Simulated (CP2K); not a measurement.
**GeCNClF (SMILES N#[C][Ge]([F])[Cl]), step by step**

Wanted: a geometry optimisation (AM1), then the harmonic vibrations, then a saddle-point search of GeCNClF. 

The calculation is run with CP2K 2026.2.

2 further runs of the same task are left out: 2 set aside as unsound or not needed.

## 1. The structure to begin with

GeCNClF: 5 atoms, total charge 0, spin state doublet. SMILES: `N#[C][Ge]([F])[Cl]`. All atoms were displaced at random from a relaxed shape. The run starts from this shape.

Bond lengths: N1–C2 1.104 Å, C2–Ge3 1.923 Å, Ge3–F4 1.677 Å, Ge3–Cl5 2.121 Å. Angles: N1–C2–Ge3 170.0°, C2–Ge3–F4 102.2°, C2–Ge3–Cl5 109.2°, F4–Ge3–Cl5 107.7°.

## 2. A structure relaxation at AM1 (run 1)

run.inp reads:

```
&GLOBAL
  PROJECT run
  RUN_TYPE GEO_OPT
  PRINT_LEVEL LOW
&END GLOBAL

&MOTION
  &GEO_OPT
    OPTIMIZER BFGS
    MAX_ITER 100
    MAX_FORCE 1.0E-04
    RMS_FORCE 6.7E-05
  &END GEO_OPT
  &PRINT
    &TRAJECTORY
      &EACH
        GEO_OPT 1
      &END EACH
    &END TRAJECTORY
    &FORCES ON
      &EACH
        GEO_OPT 1
      &END EACH
    &END FORCES
    &RESTART OFF
    &END RESTART
    &RESTART_HISTORY OFF
    &END RESTART_HISTORY
  &END PRINT
&END MOTION

&FORCE_EVAL
  METHOD QUICKSTEP
  &DFT
    MULTIPLICITY 2
    UKS T
    &QS
      METHOD AM1
      EPS_DEFAULT 1.0E-10
      &SE
        &COULOMB
          CUTOFF [angstrom] 50
          RC_RANGE [angstrom] 0
        &END COULOMB
        &EXCHANGE
          CUTOFF [angstrom] 50
          RC_RANGE [angstrom] 0
        &END EXCHANGE
      &END SE
    &END QS
    ! no periodic images
    &POISSON
      PERIODIC NONE
      POISSON_SOLVER ANALYTIC
    &END POISSON
    &SCF
      SCF_GUESS ATOMIC
      EPS_SCF 1.0E-07
      MAX_SCF 150
      ADDED_MOS 4
      &DIAGONALIZATION
        ALGORITHM STANDARD
      &END DIAGONALIZATION
      &MIXING
        METHOD DIRECT_P_MIXING
        ALPHA 0.4
      &END MIXING
    &END SCF
    &PRINT
      &MOMENTS
        PERIODIC F
        REFERENCE COM
        MAX_MOMENT 1
      &END MOMENTS
      &MULLIKEN OFF
      &END MULLIKEN
      &HIRSHFELD OFF
      &END HIRSHFELD
    &END PRINT
  &END DFT
  ! structure
  &SUBSYS
    &CELL
      ABC 14.8 15.5 14.4
      PERIODIC NONE
    &END CELL
    &COORD
      N      1.133323    -1.332965     1.491669
      C      0.615234    -0.756230     0.705850
      Ge    -0.059515     0.114229    -0.870856
      F     -1.665427    -0.370309    -0.884388
      Cl    -0.020312     2.214501    -0.577905
    &END COORD
    &TOPOLOGY
      &CENTER_COORDINATES
      &END CENTER_COORDINATES
    &END TOPOLOGY
  &END SUBSYS
&END FORCE_EVAL
```

Run with:

```sh
OMP_NUM_THREADS=1 cp2k.psmp -i run.inp > run.out 2>&1
```

What it wrote:

```text
CP2K| version string:                                       CP2K version 2026.2
[...]
 GLOBAL| Method name                                                        CP2K
[...]
 GLOBAL| Run type                                                        GEO_OPT
[...]
                             - Atoms:                                          5
[...]
                             - Spherical basis functions:                     20
[...]
 Number of electrons:                                                         14
[...]
     1 P_Mix/Diag. 0.40E+00    0.0     0.36760457       -42.4123980731 -4.24E+01
[...]
  *** SCF run converged in    25 steps ***
[...]
 ENERGY| Total FORCE_EVAL ( QS ) energy [hartree]            -46.939084601078505
[...]
 OPT| Step number                                                              0
[...]
 OPT| Total energy [hartree]                                      -46.9390846011
[...]
 OPT| Step number                                                              6
[...]
 OPT| Total energy [hartree]                                      -46.9523442596
[...]
 OPT| Step number                                                              7
[...]
 OPT| Total energy [hartree]                                      -46.9523447820
[...]
 ***                    GEOMETRY OPTIMIZATION COMPLETED                      ***
[...]
    14 DIIS/Diag.  0.47E-07    0.0     9.8612E-09       -46.9523447820 -8.53E-14
  *** SCF run converged in    14 steps ***
  Core-core repulsion energy [eV]:                           1457.92740272886454
  Core Hamiltonian energy [eV]:                             -2125.77142929030833
  Two-electron integral energy [eV]:                        -1219.58850053519041
  Electronic energy [eV]:                                   -2735.56567955790342
  Total energy [eV]:                                        -1277.63827682903889
  Atomic reference energy [eV]:                              1274.68902674555989
  Heat of formation [kcal/mol]:                               -68.01132800682205
[...]
 SE_DIPOLE| Moment [Debye]         -0.51506755       0.81602387       2.25255052
 SE_DIPOLE| Derivative [a.u.]       0.00000000       0.00000000       0.00000000
 ENERGY| Total FORCE_EVAL ( QS ) energy [hartree]            -46.952344782024213
[...]
```

Run time: 0.52 s. Hardware: 1 thread of Arm Neoverse V2, shared host.

The path in brief:

```
step  energy from the first frame kept (eV)  largest force (eV/Å)
   1                                 0.0000                2.8494
   2                                -0.0333                0.2239
   3                                -0.0378                0.0750
   4                                -0.0382                0.0224
   5                                -0.0383                0.0265
   6                                -0.0383                0.0092
   7                                -0.0384                0.0058
   8                                -0.0384                0.0058
```

After the run. Bond lengths: N1–C2 1.163 Å, C2–Ge3 1.889 Å, Ge3–F4 1.689 Å, Ge3–Cl5 2.127 Å. Angles: N1–C2–Ge3 179.7°, C2–Ge3–F4 108.2°, C2–Ge3–Cl5 112.4°, F4–Ge3–Cl5 108.5°.

## 3. Vibrational wavenumbers at AM1 (run 2)

gas.inp reads:

```
&GLOBAL
  PROJECT gas
  RUN_TYPE VIBRATIONAL_ANALYSIS
  PRINT_LEVEL LOW
&END
&FORCE_EVAL
  METHOD Quickstep
  &DFT
    CHARGE 0
    MULTIPLICITY 2
    UKS T
    &QS
      METHOD AM1
      EPS_DEFAULT 1.0E-10
      &SE
        &COULOMB
          CUTOFF [angstrom] 50
          RC_RANGE [angstrom] 0
        &END
        &EXCHANGE
          CUTOFF [angstrom] 50
          RC_RANGE [angstrom] 0
        &END
      &END
    &END
    &POISSON
      PERIODIC NONE
      POISSON_SOLVER ANALYTIC
    &END
    &SCF
      SCF_GUESS ATOMIC
      EPS_SCF 1.0E-08
      MAX_SCF 150
      ADDED_MOS 4
      &DIAGONALIZATION
        ALGORITHM STANDARD
      &END
      &MIXING
        METHOD DIRECT_P_MIXING
        ALPHA 0.4
      &END
    &END
    &PRINT
      &MOMENTS
        PERIODIC F
        REFERENCE COM
        MAX_MOMENT 1
      &END
      &MULLIKEN OFF
      &END
      &HIRSHFELD OFF
      &END
    &END
  &END
  &SUBSYS
    &CELL
      ABC [angstrom] 14.9 15.6 14.5
      PERIODIC NONE
    &END
    &COORD
      N      8.817101     5.965034     8.453044
      C      8.346061     6.523521     7.547731
      Ge     7.572830     7.428364     6.080275
      F      5.955472     6.955668     5.961126
      Cl     7.642103     9.542797     6.304004
    &END
    &TOPOLOGY
      &CENTER_COORDINATES
      &END
    &END
  &END
&END
&VIBRATIONAL_ANALYSIS
  DX 0.01
  INTENSITIES T
  NPROC_REP 1
  # extra output
  &PRINT
    &PROGRAM_RUN_INFO ON
    &END
  &END
&END
```

Run with:

```sh
OMP_NUM_THREADS=1 cp2k.psmp -i gas.inp -o gas.out
```

What it wrote:

```text
CP2K| version string:                                       CP2K version 2026.2
[...]
 GLOBAL| Method name                                                        CP2K
[...]
 GLOBAL| Run type                                           VIBRATIONAL_ANALYSIS
[...]
                             - Atoms:                                          5
[...]
                             - Spherical basis functions:                     20
[...]
  Dipole moment [Debye]
    X=   -0.00017287 Y=    0.00118950 Z=    0.00444333     Total=     0.00460303
 VIB|
[...]
 VIB|Frequency (cm^-1)  9.7041920009E+01    1.4740370212E+02    1.9014732952E+02
 VIB|IR int (KM/Mole)   8.4572239799E+00    2.4110516403E+01    1.4591055218E+01
[...]
 VIB|Frequency (cm^-1)  3.8097470153E+02    4.0240408719E+02    4.2642593155E+02
 VIB|IR int (KM/Mole)   7.9927548093E+00    1.7566641027E+01    2.3488959777E+01
[...]
 VIB|Frequency (cm^-1)  4.8453796279E+02    7.9877513432E+02    2.4818713994E+03
 VIB|IR int (KM/Mole)   5.1790459685E+01    6.2419064788E+01    1.3393403999E+01
[...]
```

Run time: 2.5 s. Hardware: 1 thread of Arm Neoverse V2, shared host.

## 4. A saddle-point search at AM1 (run 3)

calc.inp reads:

```
&FORCE_EVAL
    METHOD QS
    &DFT
        CHARGE 0
        MULTIPLICITY 2
        UNRESTRICTED_KOHN_SHAM T
        &QS
            METHOD AM1
            EPS_DEFAULT 1.0E-10
            &SE
                &COULOMB
                    CUTOFF [angstrom] 50
                    RC_RANGE [angstrom] 0
                &END COULOMB
                &EXCHANGE
                    CUTOFF [angstrom] 50
                    RC_RANGE [angstrom] 0
                &END EXCHANGE
            &END SE
        &END QS
        ! no periodic images
        &POISSON
            PERIODIC NONE
            POISSON_SOLVER ANALYTIC
        &END POISSON
        &SCF
            SCF_GUESS ATOMIC
            EPS_SCF 1.0E-08
            MAX_SCF 150
            ADDED_MOS 4
            &DIAGONALIZATION
                ALGORITHM STANDARD
            &END DIAGONALIZATION
            &MIXING
                METHOD DIRECT_P_MIXING
                ALPHA 0.4
            &END MIXING
        &END SCF
        &PRINT
            &MOMENTS
                PERIODIC F
                REFERENCE COM
                MAX_MOMENT 1
            &END MOMENTS
            &MULLIKEN OFF
            &END MULLIKEN
            &HIRSHFELD OFF
            &END HIRSHFELD
        &END PRINT
    &END DFT
    ! structure
    &SUBSYS
        ! box in angstrom
        &CELL
            ABC [angstrom] 15.1 14.8 14.8
            PERIODIC NONE
        &END CELL
        &COORD
            N      8.975111     6.554263     8.595642
            C      8.356282     6.710679     7.519465
            Ge     7.486847     7.345665     5.941943
            F      5.837142     6.985706     5.827769
            Cl     7.815796     9.399947     6.612134
        &END COORD
        &TOPOLOGY
            &CENTER_COORDINATES
            &END CENTER_COORDINATES
        &END TOPOLOGY
    &END SUBSYS
&END FORCE_EVAL

! ionic moves
&MOTION
    &GEO_OPT
        TYPE TRANSITION_STATE
        OPTIMIZER CG
        MAX_ITER 80
        MAX_FORCE 6.0E-4
        RMS_FORCE 4.0E-4
        &CG
            &LINE_SEARCH
                TYPE 2PNT
                &2PNT
                    MAX_ALLOWED_STEP 0.15
                    LINMIN_GRAD_ONLY T
                &END 2PNT
            &END LINE_SEARCH
        &END CG
        &TRANSITION_STATE
            METHOD DIMER
            &DIMER
                DR [angstrom] 0.01
                INTERPOLATE_GRADIENT T
                ANGLE_TOLERANCE [deg] 5.0
                &ROT_OPT
                    OPTIMIZER CG
                    MAX_ITER 10
                    &CG
                        &LINE_SEARCH
                            TYPE 2PNT
                            &2PNT
                                MAX_ALLOWED_STEP 0.15
                            &END 2PNT
                        &END LINE_SEARCH
                    &END CG
                &END ROT_OPT
                &DIMER_VECTOR
                      0.19751   0.73654   0.17825
                      0.01278   0.23395  -0.03533
                     -0.10748  -0.10337  -0.17292
                     -0.14791   0.03755  -0.16670
                      0.21712  -0.17856   0.38516
                &END DIMER_VECTOR
            &END DIMER
        &END TRANSITION_STATE
    &END GEO_OPT
    &PRINT
        &TRAJECTORY
            &EACH
                GEO_OPT 1
            &END EACH
        &END TRAJECTORY
        &FORCES ON
            &EACH
                GEO_OPT 1
            &END EACH
        &END FORCES
        &RESTART OFF
        &END RESTART
        &RESTART_HISTORY OFF
        &END RESTART_HISTORY
    &END PRINT
&END MOTION

&GLOBAL
    PROJECT_NAME calc
    RUN_TYPE GEO_OPT
    PRINT_LEVEL LOW
&END GLOBAL
```

Run with:

```sh
OMP_NUM_THREADS=1 cp2k.psmp -i calc.inp -o calc.out
```

What it wrote:

```text
CP2K| version string:                                       CP2K version 2026.2
 CP2K| Input file name                                                  calc.inp

[... 95 lines left out ...]
  Step     Update method      Time    Convergence         Total energy    Change
[... 30 lines left out ...]
  Total energy [eV]:                                        -1276.87053938493864
[... 2 lines left out ...]
  Heat of formation [kcal/mol]:                               -50.30688055208802
[... 5 lines left out ...]
 *  \___/     SCF run NOT converged. To continue the calculation regardless,   *
 *    |             please set the keyword IGNORE_CONVERGENCE_FAILURE.         *
[... 7 lines left out ...]
           10 scf_env_do_scf
            9 qs_energies
            8 qs_forces
            7 cp_eval_at_ts_low
            6 cp_eval_at_ts
            5 cp_eval_at
            4 cp_cg_main
            3 geoopt_cg
            2 cp_geo_opt
            1 CP2K

Program received signal SIGABRT: Process abort signal.

Backtrace for this error:
#0  0x573fc540f957 in ???
#1  0x573fe5cc4cac in __pthread_kill_implementation
#2  0x573fe5c6bfb7 in raise
#3  0x573fe5c55d37 in abort
#4  0x573fc5ae2d83 in ???
#5  0x573fc5ae4297 in ???
#6  0x573fc69b99ab in ???
#7  0x573fc69c3c7b in ???
#8  0x573fc683555b in ???
#9  0x573fc56c4d13 in ???
#10  0x573fc54ba0cf in ???
#11  0x573fc7c6b857 in ???
#12  0x573fc7c6c1db in ???
#13  0x573fc6f8f327 in ???
#14  0x573fc6f6d5ff in ???
#15  0x573fc6f8ed83 in ???
#16  0x573fc5d96f57 in ???
#17  0x573fc5d99d0b in ???
#18  0x573fc54b0db3 in ???
#19  0x573fc54aef13 in ???
#20  0x573fe5c56573 in __libc_start_call_main
#21  0x573fe5c56657 in __libc_start_main_impl
#22  0x573fc54af06f in ???
#23  0xffffffffffffffff in ???
```

It took 0.44 s on 1 thread of Arm Neoverse V2, shared host.

The iterations ended before the threshold was met.

## 5. Outcome

| quantity | value |
| --- | --- |
| run 1, AM1: total energy at the end | -46.95234 Eh |
| run 1, AM1: dipole moment | 2.45 D |
| run 1, AM1: heat of formation | -68.0 kcal/mol |
| run 2, AM1: lowest harmonic wavenumber | 97 cm⁻¹ |
| run 2, AM1: highest harmonic wavenumber | 2482 cm⁻¹ |
| run 2, AM1: zero-point energy | 32.4 kJ/mol |
| run 3, AM1 | no result (not converged) |

What this shows: The optimisation (run 1, AM1) took 7 steps. All 9 modes (run 2, AM1) are real, so the shape is a minimum at this level. 1 of the 3 runs did not end normally.
